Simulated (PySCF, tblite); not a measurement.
# C₃H₁₂F₄O₃S, a solvent cluster: infrared bands, interaction energy, NMR shifts and electronic excitations, part 2 of 4

tblite 0.8.0 and PySCF 2.14.0. Atoms count from 0, parts from 1. Earlier steps stand in the parts before.

## 4. Interaction energy: PBE0-D3(BJ)/def2-SVP

The job: settings as JSON, then the geometry in Å.

```
{"job": {"kind": "inter", "xc": "PBE0", "basis": "def2-SVP", "disp": "d3bj", "pairs": true}, "charge": 0, "multiplicity": 1, "parts": [{"atoms": "0-4", "charge": 0, "multiplicity": 1}, {"atoms": "5-10", "charge": 0, "multiplicity": 1}, {"atoms": "11-16", "charge": 0, "multiplicity": 1}, {"atoms": "17-22", "charge": 0, "multiplicity": 1}]}
F     -1.258705    -0.789305    -0.852346
S     -0.097265     0.150396    -1.797536
F      1.025662    -0.116650    -0.592187
F     -0.654054     1.538665    -1.032771
F      1.060674     1.078901    -2.677272
C     -1.795153     1.895280    -3.745599
O     -1.958216     0.653002    -3.069249
H     -1.045424     1.729877    -4.515384
H     -1.439709     2.667642    -3.063272
H     -2.735306     2.205656    -4.207582
H     -2.566628     0.775876    -2.329383
C      2.099786    -1.775351    -2.817479
O      0.705970    -1.741033    -2.533127
H      2.284281    -1.032090    -3.589842
H      2.386589    -2.764715    -3.179763
H      2.682327    -1.518868    -1.931803
H      0.514531    -2.396128    -1.803812
C      0.993948    -3.131348     0.628719
O      0.046571    -3.216312    -0.422594
H      1.825122    -3.780478     0.357219
H      0.561709    -3.483598     1.568170
H      1.351656    -2.108831     0.756088
H     -0.668796    -2.591569    -0.235894
```

Method: PBE0-D3(BJ)/def2-SVP interaction energy, counterpoise and uncorrected, gas phase.

Standard output:

```text
part 1, own basis, geometry of the cluster
coarse grid: 5968 points
cycle   1  E = -796.1099423234  dE =  6.434e-01  |g| = 1.216e+00  |ddm| = 2.476e+00
cycle   2  E = -795.1185073040  dE =  9.914e-01  |g| = 2.634e+00  |ddm| = 2.649e+00
cycle   3  E = -796.3881889809  dE = -1.270e+00  |g| = 3.494e-01  |ddm| = 1.844e+00
cycle   4  E = -796.4060365255  dE = -1.785e-02  |g| = 1.567e-01  |ddm| = 3.441e-01
cycle   5  E = -796.4101560461  dE = -4.120e-03  |g| = 2.260e-02  |ddm| = 1.073e-01
cycle   6  E = -796.4102213175  dE = -6.527e-05  |g| = 1.332e-02  |ddm| = 2.339e-02
cycle   7  E = -796.4102549705  dE = -3.365e-05  |g| = 1.390e-03  |ddm| = 1.099e-02
cycle   8  E = -796.4102555594  dE = -5.889e-07  |g| = 3.750e-04  |ddm| = 2.297e-03
final grid: 58168 points
cycle   9  E = -796.4914799736  dE = -8.696e-06  |g| = 2.202e-03  |ddm| = 1.244e-02
cycle  10  E = -796.4914789688  dE =  1.005e-06  |g| = 3.249e-03  |ddm| = 4.379e-03
cycle  11  E = -796.4914809534  dE = -1.985e-06  |g| = 5.678e-04  |ddm| = 2.609e-03
cycle  12  E = -796.4914810036  dE = -5.021e-08  |g| = 9.236e-05  |ddm| = 4.614e-04
cycle  13  E = -796.4914810046  dE = -9.720e-10  |g| = 5.948e-05  |ddm| = 1.039e-04
cycle  14  E = -796.4914810052  dE = -6.187e-10  |g| = 8.658e-06  |ddm| = 4.591e-05
converged SCF energy = -796.4914810052

part 2, own basis, geometry of the cluster
coarse grid: 4656 points
cycle   1  E = -115.4131775051  dE =  4.912e-02  |g| = 5.745e-01  |ddm| = 2.144e+00
cycle   2  E = -115.3630384019  dE =  5.014e-02  |g| = 7.787e-01  |ddm| = 1.020e+00
cycle   3  E = -115.4756758719  dE = -1.126e-01  |g| = 4.178e-02  |ddm| = 6.100e-01
cycle   4  E = -115.4759836461  dE = -3.078e-04  |g| = 1.691e-02  |ddm| = 3.940e-02
cycle   5  E = -115.4760518850  dE = -6.824e-05  |g| = 3.455e-03  |ddm| = 1.603e-02
cycle   6  E = -115.4760545222  dE = -2.637e-06  |g| = 1.863e-04  |ddm| = 2.657e-03
final grid: 43904 points
cycle   7  E = -115.4973965263  dE = -9.065e-06  |g| = 6.844e-03  |ddm| = 1.310e-02
cycle   8  E = -115.4973901179  dE =  6.408e-06  |g| = 9.003e-03  |ddm| = 1.051e-02
cycle   9  E = -115.4974063865  dE = -1.627e-05  |g| = 6.065e-04  |ddm| = 5.968e-03
cycle  10  E = -115.4974064661  dE = -7.962e-08  |g| = 6.530e-05  |ddm| = 5.431e-04
cycle  11  E = -115.4974064670  dE = -8.267e-10  |g| = 8.371e-06  |ddm| = 4.914e-05
converged SCF energy = -115.4974064670

part 3, own basis, geometry of the cluster
coarse grid: 4656 points
cycle   1  E = -115.4114156427  dE =  3.056e-02  |g| = 5.729e-01  |ddm| = 2.136e+00
cycle   2  E = -115.3571809059  dE =  5.423e-02  |g| = 7.908e-01  |ddm| = 1.032e+00
cycle   3  E = -115.4744813609  dE = -1.173e-01  |g| = 4.181e-02  |ddm| = 6.215e-01
cycle   4  E = -115.4747862047  dE = -3.048e-04  |g| = 1.705e-02  |ddm| = 3.928e-02
cycle   5  E = -115.4748553226  dE = -6.912e-05  |g| = 3.576e-03  |ddm| = 1.621e-02
cycle   6  E = -115.4748581607  dE = -2.838e-06  |g| = 1.991e-04  |ddm| = 2.756e-03
final grid: 43904 points
cycle   7  E = -115.4961737384  dE = -9.536e-06  |g| = 7.109e-03  |ddm| = 1.281e-02
cycle   8  E = -115.4961663488  dE =  7.390e-06  |g| = 9.491e-03  |ddm| = 1.093e-02
cycle   9  E = -115.4961842567  dE = -1.791e-05  |g| = 6.445e-04  |ddm| = 6.270e-03
cycle  10  E = -115.4961843479  dE = -9.118e-08  |g| = 7.157e-05  |ddm| = 5.788e-04
cycle  11  E = -115.4961843489  dE = -1.009e-09  |g| = 9.469e-06  |ddm| = 5.657e-05
cycle  12  E = -115.4961843489  dE = -1.916e-11  |g| = 1.225e-06  |ddm| = 1.071e-05
converged SCF energy = -115.4961843489

part 4, own basis, geometry of the cluster
coarse grid: 4656 points
cycle   1  E = -115.4136578544  dE =  5.433e-02  |g| = 5.731e-01  |ddm| = 2.146e+00
cycle   2  E = -115.3640492701  dE =  4.961e-02  |g| = 7.760e-01  |ddm| = 1.020e+00
cycle   3  E = -115.4759305638  dE = -1.119e-01  |g| = 4.130e-02  |ddm| = 6.096e-01
cycle   4  E = -115.4762300079  dE = -2.994e-04  |g| = 1.662e-02  |ddm| = 3.867e-02
cycle   5  E = -115.4762956808  dE = -6.567e-05  |g| = 3.494e-03  |ddm| = 1.584e-02
cycle   6  E = -115.4762983864  dE = -2.706e-06  |g| = 1.874e-04  |ddm| = 2.694e-03
final grid: 43904 points
cycle   7  E = -115.4976559264  dE = -9.667e-06  |g| = 6.576e-03  |ddm| = 1.354e-02
cycle   8  E = -115.4976502941  dE =  5.632e-06  |g| = 8.566e-03  |ddm| = 1.010e-02
cycle   9  E = -115.4976650886  dE = -1.479e-05  |g| = 5.978e-04  |ddm| = 5.699e-03
cycle  10  E = -115.4976651653  dE = -7.674e-08  |g| = 6.815e-05  |ddm| = 5.384e-04
cycle  11  E = -115.4976651662  dE = -8.994e-10  |g| = 8.990e-06  |ddm| = 5.122e-05
converged SCF energy = -115.4976651662

part 1, own basis, relaxed alone
coarse grid: 5968 points
cycle   1  E = -796.1750923573  dE =  8.180e-01  |g| = 1.146e+00  |ddm| = 2.585e+00
cycle   2  E = -795.6344692844  dE =  5.406e-01  |g| = 2.113e+00  |ddm| = 2.256e+00
cycle   3  E = -796.4218385243  dE = -7.874e-01  |g| = 1.622e-01  |ddm| = 1.462e+00
cycle   4  E = -796.4243242992  dE = -2.486e-03  |g| = 1.111e-01  |ddm| = 1.751e-01
cycle   5  E = -796.4263560164  dE = -2.032e-03  |g| = 7.925e-03  |ddm| = 7.256e-02
cycle   6  E = -796.4263687916  dE = -1.278e-05  |g| = 1.061e-03  |ddm| = 6.563e-03
cycle   7  E = -796.4263691429  dE = -3.514e-07  |g| = 3.776e-04  |ddm| = 2.240e-03
final grid: 58168 points
cycle   8  E = -796.5100292255  dE = -9.519e-06  |g| = 1.986e-03  |ddm| = 1.349e-02
cycle   9  E = -796.5100291519  dE =  7.363e-08  |g| = 2.099e-03  |ddm| = 3.338e-03
cycle  10  E = -796.5100299481  dE = -7.962e-07  |g| = 6.284e-04  |ddm| = 1.996e-03
cycle  11  E = -796.5100300107  dE = -6.264e-08  |g| = 5.612e-05  |ddm| = 4.221e-04
cycle  12  E = -796.5100300109  dE = -1.903e-10  |g| = 5.684e-05  |ddm| = 8.498e-05
cycle  13  E = -796.5100300115  dE = -5.498e-10  |g| = 3.155e-06  |ddm| = 3.911e-05
converged SCF energy = -796.5100300115

part 2, own basis, relaxed alone
coarse grid: 4656 points
cycle   1  E = -115.4147812855  dE =  6.756e-02  |g| = 5.715e-01  |ddm| = 2.151e+00
cycle   2  E = -115.3671347276  dE =  4.765e-02  |g| = 7.683e-01  |ddm| = 1.016e+00
cycle   3  E = -115.4765060985  dE = -1.094e-01  |g| = 4.010e-02  |ddm| = 6.060e-01
cycle   4  E = -115.4767860299  dE = -2.799e-04  |g| = 1.595e-02  |ddm| = 3.705e-02
cycle   5  E = -115.4768461313  dE = -6.010e-05  |g| = 3.534e-03  |ddm| = 1.534e-02
cycle   6  E = -115.4768489143  dE = -2.783e-06  |g| = 1.854e-04  |ddm| = 2.734e-03
final grid: 43904 points
cycle   7  E = -115.4981337224  dE = -9.949e-06  |g| = 6.531e-03  |ddm| = 1.346e-02
cycle   8  E = -115.4981284539  dE =  5.268e-06  |g| = 8.415e-03  |ddm| = 9.909e-03
cycle   9  E = -115.4981426632  dE = -1.421e-05  |g| = 5.705e-04  |ddm| = 5.595e-03
cycle  10  E = -115.4981427328  dE = -6.955e-08  |g| = 7.217e-05  |ddm| = 5.235e-04
cycle  11  E = -115.4981427338  dE = -1.034e-09  |g| = 8.581e-06  |ddm| = 5.338e-05
cycle  12  E = -115.4981427338  dE = -1.546e-11  |g| = 1.081e-06  |ddm| = 9.144e-06
converged SCF energy = -115.4981427338

part 3, own basis, relaxed alone: E = -115.4981427338 (as before)

part 4, own basis, relaxed alone: E = -115.4981427338 (as before)

cluster
final grid: 189880 points
cycle   1  E = -1143.0333834379  dE = -1.058e-01  |g| = 1.975e-01  |ddm| = 1.355e+00
cycle   2  E = -1143.0244870557  dE =  8.896e-03  |g| = 3.051e-01  |ddm| = 3.989e-01
cycle   3  E = -1143.0417620016  dE = -1.727e-02  |g| = 2.800e-02  |ddm| = 2.502e-01
cycle   4  E = -1143.0418771389  dE = -1.151e-04  |g| = 1.471e-02  |ddm| = 3.038e-02
cycle   5  E = -1143.0419167066  dE = -3.957e-05  |g| = 4.452e-03  |ddm| = 1.502e-02
cycle   6  E = -1143.0419201572  dE = -3.451e-06  |g| = 1.456e-03  |ddm| = 4.454e-03
cycle   7  E = -1143.0419205584  dE = -4.012e-07  |g| = 3.862e-04  |ddm| = 1.461e-03
cycle   8  E = -1143.0419205829  dE = -2.457e-08  |g| = 1.278e-04  |ddm| = 3.881e-04
cycle   9  E = -1143.0419205860  dE = -3.069e-09  |g| = 4.536e-05  |ddm| = 1.264e-04
cycle  10  E = -1143.0419205863  dE = -3.279e-10  |g| = 1.408e-05  |ddm| = 4.401e-05
converged SCF energy = -1143.0419205863

part 1 in the basis of the cluster
final grid: 189880 points
cycle   1  E = -796.5084190851  dE = -1.693e-02  |g| = 3.609e-02  |ddm| = 5.245e-01
cycle   2  E = -796.5082724704  dE =  1.466e-04  |g| = 4.944e-02  |ddm| = 5.783e-02
cycle   3  E = -796.5086799969  dE = -4.075e-04  |g| = 7.757e-03  |ddm| = 3.526e-02
cycle   4  E = -796.5086910387  dE = -1.104e-05  |g| = 2.599e-03  |ddm| = 7.885e-03
cycle   5  E = -796.5086918937  dE = -8.549e-07  |g| = 1.418e-03  |ddm| = 2.669e-03
cycle   6  E = -796.5086922629  dE = -3.692e-07  |g| = 1.050e-04  |ddm| = 1.139e-03
cycle   7  E = -796.5086922634  dE = -5.066e-10  |g| = 9.083e-05  |ddm| = 1.282e-04
cycle   8  E = -796.5086922648  dE = -1.444e-09  |g| = 7.359e-06  |ddm| = 6.682e-05
cycle   9  E = -796.5086922648  dE = -1.364e-11  |g| = 7.231e-07  |ddm| = 1.070e-05
converged SCF energy = -796.5086922648

part 2 in the basis of the cluster
final grid: 189880 points
cycle   1  E = -115.5014321527  dE = -4.032e-03  |g| = 1.824e-02  |ddm| = 2.054e-01
cycle   2  E = -115.5014469202  dE = -1.477e-05  |g| = 2.145e-02  |ddm| = 3.393e-02
cycle   3  E = -115.5015313497  dE = -8.443e-05  |g| = 2.703e-03  |ddm| = 1.608e-02
cycle   4  E = -115.5015327408  dE = -1.391e-06  |g| = 9.386e-04  |ddm| = 2.873e-03
cycle   5  E = -115.5015329597  dE = -2.189e-07  |g| = 9.670e-05  |ddm| = 8.536e-04
cycle   6  E = -115.5015329620  dE = -2.266e-09  |g| = 1.203e-05  |ddm| = 1.002e-04
cycle   7  E = -115.5015329620  dE = -4.260e-11  |g| = 1.195e-06  |ddm| = 1.748e-05
converged SCF energy = -115.5015329620

part 3 in the basis of the cluster
final grid: 189880 points
cycle   1  E = -115.5015534797  dE = -5.364e-03  |g| = 2.233e-02  |ddm| = 2.878e-01
cycle   2  E = -115.5015410778  dE =  1.240e-05  |g| = 2.819e-02  |ddm| = 4.181e-02
cycle   3  E = -115.5016876408  dE = -1.466e-04  |g| = 2.779e-03  |ddm| = 2.065e-02
cycle   4  E = -115.5016890701  dE = -1.429e-06  |g| = 1.097e-03  |ddm| = 3.083e-03
cycle   5  E = -115.5016893726  dE = -3.025e-07  |g| = 1.015e-04  |ddm| = 1.003e-03
cycle   6  E = -115.5016893751  dE = -2.538e-09  |g| = 1.379e-05  |ddm| = 1.138e-04
cycle   7  E = -115.5016893752  dE = -5.514e-11  |g| = 1.615e-06  |ddm| = 2.065e-05
converged SCF energy = -115.5016893752

part 4 in the basis of the cluster
final grid: 189880 points
cycle   1  E = -115.5025934681  dE = -4.930e-03  |g| = 2.213e-02  |ddm| = 3.371e-01
cycle   2  E = -115.5025920422  dE =  1.426e-06  |g| = 2.711e-02  |ddm| = 4.285e-02
cycle   3  E = -115.5027272044  dE = -1.352e-04  |g| = 2.860e-03  |ddm| = 2.075e-02
cycle   4  E = -115.5027287376  dE = -1.533e-06  |g| = 1.107e-03  |ddm| = 3.255e-03
cycle   5  E = -115.5027290452  dE = -3.076e-07  |g| = 6.965e-05  |ddm| = 9.783e-04
cycle   6  E = -115.5027290466  dE = -1.320e-09  |g| = 1.472e-05  |ddm| = 9.274e-05
cycle   7  E = -115.5027290466  dE = -5.895e-11  |g| = 1.298e-06  |ddm| = 1.618e-05
converged SCF energy = -115.5027290466

parts 1 and 2 in the basis of the cluster
final grid: 189880 points
cycle   1  E = -912.0182049911  dE = -4.747e-02  |g| = 1.264e-01  |ddm| = 9.163e-01
cycle   2  E = -912.0146148556  dE =  3.590e-03  |g| = 1.915e-01  |ddm| = 2.510e-01
cycle   3  E = -912.0217084405  dE = -7.094e-03  |g| = 1.827e-02  |ddm| = 1.572e-01
cycle   4  E = -912.0217549412  dE = -4.650e-05  |g| = 1.013e-02  |ddm| = 1.802e-02
cycle   5  E = -912.0217727731  dE = -1.783e-05  |g| = 2.801e-03  |ddm| = 8.668e-03
cycle   6  E = -912.0217743766  dE = -1.603e-06  |g| = 6.080e-04  |ddm| = 2.777e-03
cycle   7  E = -912.0217744543  dE = -7.778e-08  |g| = 2.028e-04  |ddm| = 6.520e-04
cycle   8  E = -912.0217744608  dE = -6.475e-09  |g| = 9.982e-05  |ddm| = 2.086e-04
cycle   9  E = -912.0217744626  dE = -1.803e-09  |g| = 2.542e-05  |ddm| = 8.848e-05
cycle  10  E = -912.0217744627  dE = -1.082e-10  |g| = 1.070e-05  |ddm| = 2.428e-05
converged SCF energy = -912.0217744627

parts 1 and 3 in the basis of the cluster
final grid: 189880 points
cycle   1  E = -912.0157614326  dE = -5.868e-02  |g| = 1.585e-01  |ddm| = 1.008e+00
cycle   2  E = -912.0089396429  dE =  6.822e-03  |g| = 2.519e-01  |ddm| = 3.267e-01
cycle   3  E = -912.0212232157  dE = -1.228e-02  |g| = 2.202e-02  |ddm| = 2.049e-01
cycle   4  E = -912.0212900557  dE = -6.684e-05  |g| = 1.259e-02  |ddm| = 2.346e-02
cycle   5  E = -912.0213181639  dE = -2.811e-05  |g| = 3.428e-03  |ddm| = 1.098e-02
cycle   6  E = -912.0213205927  dE = -2.429e-06  |g| = 8.368e-04  |ddm| = 3.370e-03
cycle   7  E = -912.0213207258  dE = -1.331e-07  |g| = 3.227e-04  |ddm| = 8.659e-04
cycle   8  E = -912.0213207424  dE = -1.657e-08  |g| = 1.330e-04  |ddm| = 3.266e-04
cycle   9  E = -912.0213207458  dE = -3.399e-09  |g| = 3.201e-05  |ddm| = 1.188e-04
cycle  10  E = -912.0213207459  dE = -1.644e-10  |g| = 1.469e-05  |ddm| = 3.122e-05
converged SCF energy = -912.0213207459

parts 1 and 4 in the basis of the cluster
final grid: 189880 points
cycle   1  E = -912.0145363076  dE = -2.447e-02  |g| = 3.947e-02  |ddm| = 6.705e-01
cycle   2  E = -912.0144839090  dE =  5.240e-05  |g| = 5.250e-02  |ddm| = 8.135e-02
cycle   3  E = -912.0149362491  dE = -4.523e-04  |g| = 1.295e-02  |ddm| = 4.370e-02
cycle   4  E = -912.0149654411  dE = -2.919e-05  |g| = 4.117e-03  |ddm| = 1.215e-02
cycle   5  E = -912.0149679818  dE = -2.541e-06  |g| = 1.856e-03  |ddm| = 4.328e-03
cycle   6  E = -912.0149686957  dE = -7.139e-07  |g| = 2.666e-04  |ddm| = 1.823e-03
cycle   7  E = -912.0149687103  dE = -1.463e-08  |g| = 1.476e-04  |ddm| = 3.650e-04
cycle   8  E = -912.0149687153  dE = -4.970e-09  |g| = 1.641e-05  |ddm| = 1.727e-04
cycle   9  E = -912.0149687155  dE = -2.610e-10  |g| = 6.656e-06  |ddm| = 7.409e-05
converged SCF energy = -912.0149687155

parts 2 and 3 in the basis of the cluster
final grid: 189880 points
cycle   1  E = -230.9997256521  dE = -8.976e-03  |g| = 3.805e-02  |ddm| = 3.589e-01
cycle   2  E = -230.9995611600  dE =  1.645e-04  |g| = 5.143e-02  |ddm| = 6.815e-02
cycle   3  E = -231.0000495311  dE = -4.884e-04  |g| = 3.191e-03  |ddm| = 3.693e-02
cycle   4  E = -231.0000512225  dE = -1.691e-06  |g| = 1.565e-03  |ddm| = 3.564e-03
cycle   5  E = -231.0000518185  dE = -5.959e-07  |g| = 2.481e-04  |ddm| = 1.482e-03
cycle   6  E = -231.0000518304  dE = -1.192e-08  |g| = 8.134e-05  |ddm| = 2.338e-04
cycle   7  E = -231.0000518316  dE = -1.179e-09  |g| = 2.146e-05  |ddm| = 6.847e-05
cycle   8  E = -231.0000518317  dE = -9.277e-11  |g| = 2.201e-06  |ddm| = 1.916e-05
converged SCF energy = -231.0000518317

parts 2 and 4 in the basis of the cluster
final grid: 189880 points
cycle   1  E = -231.0035699320  dE = -8.898e-03  |g| = 2.989e-02  |ddm| = 3.941e-01
cycle   2  E = -231.0035636429  dE =  6.289e-06  |g| = 3.668e-02  |ddm| = 5.587e-02
cycle   3  E = -231.0038110267  dE = -2.474e-04  |g| = 3.813e-03  |ddm| = 2.772e-02
cycle   4  E = -231.0038137059  dE = -2.679e-06  |g| = 1.486e-03  |ddm| = 4.179e-03
cycle   5  E = -231.0038142558  dE = -5.499e-07  |g| = 1.342e-04  |ddm| = 1.340e-03
cycle   6  E = -231.0038142602  dE = -4.342e-09  |g| = 2.227e-05  |ddm| = 1.433e-04
cycle   7  E = -231.0038142602  dE = -8.720e-11  |g| = 1.467e-05  |ddm| = 2.998e-05
converged SCF energy = -231.0038142602

parts 3 and 4 in the basis of the cluster
final grid: 189880 points
cycle   1  E = -231.0108421621  dE = -2.049e-02  |g| = 4.339e-02  |ddm| = 5.775e-01
cycle   2  E = -231.0109980504  dE = -1.559e-04  |g| = 4.679e-02  |ddm| = 8.325e-02
cycle   3  E = -231.0113928479  dE = -3.948e-04  |g| = 7.985e-03  |ddm| = 3.760e-02
cycle   4  E = -231.0114050171  dE = -1.217e-05  |g| = 2.242e-03  |ddm| = 7.688e-03
cycle   5  E = -231.0114060791  dE = -1.062e-06  |g| = 8.987e-04  |ddm| = 2.592e-03
cycle   6  E = -231.0114062442  dE = -1.651e-07  |g| = 1.717e-04  |ddm| = 7.455e-04
cycle   7  E = -231.0114062495  dE = -5.315e-09  |g| = 5.158e-05  |ddm| = 1.605e-04
cycle   8  E = -231.0114062501  dE = -5.732e-10  |g| = 4.973e-06  |ddm| = 4.507e-05
converged SCF energy = -231.0114062501

Interaction energy (kcal/mol)
  counterpoise      -23.276
  uncorrected       -43.292
  dispersion part    -6.159
  deformation        13.641
  binding            -9.635

Decomposition of the uncorrected value (kcal/mol)
  electrostatic     -74.284
  Pauli             108.900
  orbital           -71.749
  dispersion         -6.159

Charge of each part in the cluster: -0.217 0.083 0.096 0.039

Pairs (kcal/mol): 1-2 -9.094, 1-3 -8.729, 1-4 -3.325, 2-3 1.754, 2-4 0.219, 3-4 -5.438
  two-body sum -24.614, many-body rest 1.338
```

It took 4.3 min on 1 thread of Intel Xeon Platinum 8488C, shared host; peak memory 0.88 GiB.

Contacts at this geometry (a selection, picked against the atoms' radii; other short pairs can be missing):

```tsv
atoms	distance (Å)	kind (by distance and angle)	angle (°)
H16···O18	1.67	hydrogen bond	168
S1···O12	2.18	chalcogen bond	172
S1···O6	2.31	chalcogen bond	167
H22···F0	1.99	hydrogen bond	138
H21···F2	2.43	weak hydrogen bond	131
```

The decomposition goes in steps from the parts' own densities: electrostatics between them unchanged, then the rise on making their orbitals orthogonal (called Pauli here; it holds the exchange-correlation between the parts too, so it can be small or negative at long range), then orbital relaxation, then the dispersion term. Charges of the parts share the cluster's density out in proportion to the parts' own densities.

The SCF energies in the log hold no dispersion term; the tabulated energies do.

The parts:

```tsv
part	SMILES	deformation (kcal/mol)	HOMO alone (eV)	charge in the cluster (e)
1	FS(F)(F)F	11.65	-9.85	-0.217
2	CO	0.46	-7.54	0.083
3	CO	1.23	-7.54	0.096
4	CO	0.30	-7.54	0.039
```

0.57 electrons are displaced on forming the cluster; the change lies nearest to O12 12 %; F0, F2, F3 about 9 % each; S1 9 %; H16 7 %.

(Part 2 of 4 ends here.)
